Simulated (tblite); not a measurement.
# BrCl (SMILES ClBr) at GFN1-xTB (GBe ε = 37.5, born kernel p16)

What is the energy change on altering one bond length of BrCl at GFN1-xTB (GBe ε = 37.5, born kernel p16)? 

Program for the calculation: tblite 0.8.0.

3 further runs of the same task are left out: 1 that didn't finish, 2 set aside as unsound or not needed.

### Step 1. The molecule

BrCl: 2 atoms, total charge 0, spin state singlet. As SMILES, `ClBr`. The bond length is the measured one.

Bond lengths: Cl1–Br2 2.136 Å.

### Step 2. Energy and forces at GFN1-xTB (GBe ε = 37.5, born kernel p16)

input.sdf

```

     RDKit          3D

  2  1  0  0  0  0  0  0  0  0999 V2000
    0.0000    0.0000    0.0000 Cl  0  0  0  0  0  0  0  0  0  0  0  0
    0.0000    0.0000    2.1361 Br  0  0  0  0  0  0  0  0  0  0  0  0
  2  1  1  0
M  END
$$$$
```

calc.py

```python
"""GFN1-xTB energy and gradient with ASE"""
import json
import numpy as np
from ase.io import read
from tblite.ase import TBLite
from ase.units import Debye

mol = read("input.sdf")
start = mol.get_positions()

mol.calc = TBLite(
    method="GFN1-xTB",
    charge=0,
    multiplicity=1,
    solvation=("gbe", 37.5, "p16"),
)
print(f"Energy: {mol.get_potential_energy():.6f} eV")
print(f"Dipole: {np.linalg.norm(mol.get_dipole_moment()) / Debye:.4f} D")
for a, q in zip(mol, mol.get_charges()):
    print(f"{a.symbol}{a.index + 1} {q:+.4f}")
print("Forces (eV/angstrom):")
for a, F in zip(mol, mol.get_forces()):
    print(f"{a.symbol:<2} {F[0]:11.6f} {F[1]:11.6f} {F[2]:11.6f}")
json.dump(dict(energy=mol.get_potential_energy(), forces=mol.get_forces().tolist(), dipole=mol.get_dipole_moment().tolist(), charges=mol.get_charges().tolist(),
               symbols=mol.get_chemical_symbols(), start=start.tolist(), final=mol.positions.tolist()), open("results.json", "w"))
```

Started as:

```
$ python calc.py
```

The log of the run:

```text
------------------------------------------------------------
  cycle        total energy    energy error   density error
------------------------------------------------------------
      1     -8.117095970936  -8.1215539E+00   6.0269554E-02
      2     -8.117657159781  -5.6118884E-04   4.0742140E-02
      3     -8.117686432742  -2.9272961E-05   2.0031490E-02
      4     -8.117691254910  -4.8221679E-06   6.9203488E-05
      5     -8.117691254909   1.6164847E-12   4.4077770E-05
      6     -8.117691254970  -6.1087135E-11   4.6163890E-08
------------------------------------------------------------

 total:                                   0.001 sec
Energy: -220.893630 eV
Dipole: 0.3701 D
Cl1 +0.0187
Br2 -0.0187
Forces (eV/angstrom):
Cl    0.000000   -0.000000   -0.009738
Br   -0.000000    0.000000    0.009738
```

Wall time 0.62 s (1 thread of Arm Neoverse V1, shared host).

### Step 3. The distorted shape

input.sdf

```

     RDKit          3D

  2  1  0  0  0  0  0  0  0  0999 V2000
    0.0000    0.0000    0.2141 Cl  0  0  0  0  0  0  0  0  0  0  0  0
    0.0000    0.0000    2.1361 Br  0  0  0  0  0  0  0  0  0  0  0  0
  2  1  1  0
M  END
$$$$
```

run.py

```python
import json
import numpy as np
from ase.io import read
from tblite.ase import TBLite
from ase.units import kcal, mol as mol_
from ase.units import Debye

mol = read("input.sdf")
start = mol.get_positions()

mol.calc = TBLite(method="GFN1-xTB", solvation=("gbe", 37.5, "p16"))
print(f"E: {mol.get_potential_energy() / (kcal / mol_):.6f} kcal/mol")
print(f"Dipole: {np.linalg.norm(mol.get_dipole_moment()) / Debye:.4f} D")
for a, q in zip(mol, mol.get_charges()):
    print(f"{a.symbol}{a.index + 1} {q:+.4f}")
print("Forces (eV/angstrom):")
for a, F in zip(mol, mol.get_forces()):
    print(f"{a.symbol:<2} {F[0]:11.6f} {F[1]:11.6f} {F[2]:11.6f}")
json.dump(dict(energy=mol.get_potential_energy(), forces=mol.get_forces().tolist(), dipole=mol.get_dipole_moment().tolist(), charges=mol.get_charges().tolist(),
               symbols=mol.get_chemical_symbols(), start=start.tolist(), final=mol.positions.tolist()), open("results.json", "w"))
```

Started as:

```
$ python run.py
```

The log of the run:

```text
------------------------------------------------------------
  cycle        total energy    energy error   density error
------------------------------------------------------------
      1     -8.092693427893  -8.1167562E+00   1.2413171E-01
      2     -8.095267396842  -2.5739689E-03   7.0284317E-02
      3     -8.095379644881  -1.1224804E-04   3.4717683E-02
      4     -8.095418760735  -3.9115855E-05   2.3875375E-04
      5     -8.095418765501  -4.7655266E-09   1.2011640E-05
------------------------------------------------------------

 total:                                   0.001 sec
E: -5079.951970 kcal/mol
Dipole: 1.0918 D
Cl1 +0.0464
Br2 -0.0464
Forces (eV/angstrom):
Cl   -0.000000    0.000000   -6.795926
Br    0.000000   -0.000000    6.795926
```

Run time: 0.62 s. Hardware: 1 thread of Arm Neoverse V1, shared host.

### Step 4. Outcome

At GFN1-xTB (GBe ε = 37.5, born kernel p16):

| quantity | value |
| --- | --- |
| first shape: total energy | -8.11769 Eh |
| first shape: dipole moment | 0.37 D |
| first shape: largest force on an atom | 0.010 eV/Å |
| distorted shape: total energy | -8.09542 Eh |
| distorted shape: dipole moment | 1.09 D |
| distorted shape: largest force on an atom | 6.796 eV/Å |
| energy change with the Cl1–Br2 bond shortened from 2.136 to 1.922 Å | 0.606 eV |

In words: With the Cl1–Br2 bond shortened from 2.136 to 1.922 Å the energy rises by 0.61 eV (58.5 kJ/mol).
